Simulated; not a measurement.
# Sr2NiOsO6: one candidate structure

Where does Sr2NiOsO6 go from the start given, K2NaScF6 type (Fm-3m, No. 225)?

Computed with an electronic-structure code (DFT PBE, scalar-relativistic, plane waves, PAW, unless a step's input says otherwise).

**1. The system as given**

The structure is cubic, space group Fm-3m (No. 225). The conventional cell has a = 7.852 Å, b = 7.852 Å, c = 7.852 Å, α = 90.00°, β = 90.00°, γ = 90.00°. Around Sr (site symmetry -43m) lie 12 O at 2.78 Å. Ni (site symmetry m-3m) has 6 O at 2.09 Å in its first shell of neighbours. Around Os (site symmetry m-3m) lie 6 O at 1.84 Å. Around O (site symmetry 4mm) lie 1 Os at 1.84 Å and 1 Ni at 2.09 Å.

Structure file:

```xyz
10
Lattice="0.0000 3.9260 3.9260 3.9260 0.0000 3.9260 3.9260 3.9260 0.0000" Properties=species:S:1:pos:R:3 pbc="T T T"
Sr    1.9630    1.9630    1.9630
Sr    5.8890    5.8890    5.8890
Ni    3.9260    3.9260    3.9260
Os    0.0000    0.0000    0.0000
O     1.8389    3.9260    3.9260
O     3.9260    1.8389    3.9260
O     6.0130    3.9260    3.9260
O     3.9260    6.0130    3.9260
O     3.9260    3.9260    1.8389
O     3.9260    3.9260    6.0130
```

**2. A first look at the start**

File input.yaml:

```yaml
crystal:
  lattice:
    - [0.0, 3.9259714309, 3.9259714309]
    - [3.9259714309, 0.0, 3.9259714309]
    - [3.9259714309, 3.9259714309, 0.0]
  atoms:
    - { symbol: Sr, position: [0.25, 0.25, 0.25] }
    - { symbol: Sr, position: [0.75, 0.75, 0.75] }
    - { symbol: Ni, position: [0.5, 0.5, 0.5], spin: 2.0 }
    - { symbol: Os, position: [0.0, 0.0, 0.0], spin: 1.0 }
    - { symbol: O, position: [0.7658, 0.2342, 0.2342] }
    - { symbol: O, position: [0.2342, 0.7658, 0.2342] }
    - { symbol: O, position: [0.2342, 0.7658, 0.7658] }
    - { symbol: O, position: [0.7658, 0.2342, 0.7658] }
    - { symbol: O, position: [0.2342, 0.2342, 0.7658] }
    - { symbol: O, position: [0.7658, 0.7658, 0.2342] }
basis:
  ecutwfc: 420
kpoints:
  mp_grid: { grid: [4, 4, 4] }
hamiltonian:
  xc: pbe
scf:
  occupations: { method: gaussian, width: 0.1 }
  lower_state_search: "off"
output:
  forces: true
  stress: true
  eigenvalues: true
  populations: true
magnetization:
  spin_polarized: true
```

Command:

```console
$ dft run input.yaml --threads 1 --pin off --max-ram 2560MiB --backend cpu --events-out ev --progress --plain --runs-dir out
```

The log of the run, cut to the lines that bear on the results:

```text
[...]
SCF converged after 20 iterations
an eigenvalue changed by more than its tolerance at an iteration that met the thresholds in force, so the SCF went on 1 time: the last check found none over its tolerance
Magnetization: 3.6539 μB (46.8269 up, 43.1731 down)
Absolute magnetization: 3.6849 μB (∫|ρ↑−ρ↓|, with the PAW one-centre terms)
Spin contamination: 0.0081 ħ² per cell (⟨S²⟩ above its minimum at these occupations)
[...]
Free energy (F): -27719.383981 eV
[...]
E sigma→0 (E₀):  -27719.373104 eV
Entropy (-TS):   -0.021755 eV (-2.175 meV/atom)
Fermi energy:    12.495367 eV
[...]
--- Forces (eV/Å), atoms counted from 1 ---
  atom   1  Sr     0.00000000     0.00000000    -0.00000000
[...]
  atom   8  O     -0.00000000    -3.30745704    -0.00000000
[...]
--- Stress (GPa, compression-positive) ---
       13.416047      -0.000000      -0.000000
       -0.000000      13.416047      -0.000000
       -0.000000       0.000000      13.416047
  P = ⅓ Tr σ = 13.4160 GPa (134.160 kbar)
--- Band table (eV; the first three rows and the last of 16) ---
[...]
--- Löwdin populations: 10 sites ---
  site symbol       q [e]    m [muB]
     0     Sr      8.3105     0.0265
     1     Sr      8.3105     0.0265
     2     Ni     16.8680     1.5289
     3     Os     14.1377     1.0359
     4      O      6.9314     0.1613
     5      O      6.9314     0.1613
     6      O      6.9314     0.1613
     7      O      6.9314     0.1613
     8      O      6.9314     0.1613
     9      O      6.9314     0.1613
  spilling = 0.008718 (of n_electrons = 90.000000)
```

Run time: 17 s. Hardware: 1 thread of Arm Neoverse V1, shared host; peak memory 0.48 GiB.

Site by site:

| atom | moment in the atom's sphere (μB) | Löwdin electrons |
| --- | --- | --- |
| Sr1 | 0.01 | 8.31 |
| Sr2 | 0.01 | 8.31 |
| Ni3 | 1.58 | 16.87 |
| Os4 | 0.69 | 14.14 |
| O5 | 0.11 | 6.93 |
| O6 | 0.11 | 6.93 |
| O7 | 0.11 | 6.93 |
| O8 | 0.11 | 6.93 |
| O9 | 0.11 | 6.93 |
| O10 | 0.11 | 6.93 |

The Löwdin counts miss 0.78 of the 90 electrons, which the atomic orbitals do not span, so they are no charges.

The probe gives pressure 13.4 GPa, largest force 3.31 eV/Å, gap on this mesh none (metal). Stress or forces are large, so a loose relaxation on a coarse mesh comes first.

[end of part 1 of 3]
